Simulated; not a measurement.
# Tl2Pd: properties at the relaxed cell

The task here is to estimate one member of a computed series from the others.

Program: an electronic-structure code. Level of theory: DFT PBE, scalar-relativistic, plane waves, PAW. These are calculated values, not measurements.

### Starting point

The structure is tetragonal, space group I4/mcm (No. 140). Conventional cell: a = 6.902 Å, b = 6.902 Å, c = 5.874 Å, α = 90.00°, β = 90.00°, γ = 90.00°. Around Tl (site symmetry m2m) lie 4 Pd at 2.96 Å and 3 Tl at 3.25 to 3.36 Å. Pd (site symmetry 422) has 2 Pd at 2.94 Å and 8 Tl at 2.96 Å as nearest neighbours.

As a file:

```xyz
6
Lattice="4.5311 -3.4511 0.0089 4.5311 3.4511 0.0089 -3.8156 0.0000 4.4658" Properties=species:S:1:pos:R:3 pbc="T T T"
Tl    5.4039    1.1484    0.7548
Tl    3.4961   -1.1484    2.9877
Tl    1.7504    1.1484    1.4959
Tl   -0.1574   -1.1484    3.7288
Pd    3.5772    3.4507    1.1253
Pd    1.6693   -3.4507    3.3583
```

It goes back to an entry of the Materials Project, which need not be the stable form.

This cell was relaxed beforehand with the same method: volume 23.32 Å³/atom, gap on the mesh none (metal).

The first run:

The input, input.yaml:

```yaml
crystal:
  lattice:
    - [4.4852970862, -3.4162381765, 0.008793921]
    - [4.4852970862, 3.4162381765, 0.008793921]
    - [-3.7770850907, 0.0, 4.420721306]
  atoms:
    - { symbol: Tl, position: [0.4999859022, 0.8327404957, 0.1663651562] }
    - { symbol: Tl, position: [0.8327404957, 0.4999859022, 0.6663651562] }
    - { symbol: Tl, position: [0.1672595043, 0.5000140978, 0.3336348438] }
    - { symbol: Tl, position: [0.5000140978, 0.1672595043, 0.8336348438] }
    - { symbol: Pd, position: [5.19494e-05, 0.9999480506, 0.25] }
    - { symbol: Pd, position: [0.9999480506, 5.19494e-05, 0.75] }
basis:
  ecutwfc: 420
kpoints:
  mp_grid: { grid: [8, 8, 8] }
hamiltonian:
  xc: pbe
scf:
  occupations: { method: gaussian, width: 0.1 }
output:
  forces: true
  stress: true
  eigenvalues: true
relax:
  adjacent_minimum: "off"
  f_tol: 0.01
  max_steps: 30
  cell: { stress_tol: 0.1, fix: [volume] }
```

The run is started by

```bash
$ dft run input.yaml --threads 1 --pin off --max-ram 2560MiB --backend cpu --events-out ev --progress --plain --runs-dir out
```

Among the steps run: The cell scaled to 0.97 of its volume; The cell scaled to 1.03 of its volume; The cell scaled to 0.94 of its volume; The cell scaled to 1.06 of its volume; Volume × 0.91.

One table of the session follows, with a row left open; its other results are not shown here.

It belongs to the step «Energy against volume». 

| volume (Å³/atom) | energy above the lowest point (meV/atom) | pressure (GPa) |
| --- | --- | --- |
| 21.218 | 41.3 | 7.09 |
| 21.918 | 16.9 | 4.21 |
| 22.617 | 3.9 | 1.88 |
| 23.317 | 0.0 | -0.01 |
| 24.016 | ? | ? |
| 24.716 | 13.0 | -2.75 |

Q: Estimate the row for volume (Å³/atom) = 24.016 from the others.

Worked estimate for «energy above the lowest point (meV/atom)». A straight line through the neighbours (23.317, 0.0) and (24.716, 13.0) gives 0.0 + (13.0 − 0.0) × (24.016 − 23.317) / (24.716 − 23.317) = 6.5; a parabola fitted to 3 rows on both sides gives 3.0.

As computed: energy above the lowest point (meV/atom): 3.5; pressure (GPa): -1.52. In «energy above the lowest point (meV/atom)» the line misses by +3.0 and the parabola by -0.5.

Wall times with 6 atoms in the input, where recorded: PBE fixed-volume relaxation (5 runs), 3.1 to 3.8 min each; PBE cell relaxation, 5.5 min. They ran on one thread of Arm Neoverse V1. Each time covers all that its run computed. The hosts were shared, so the times are rough. The program was a development build.
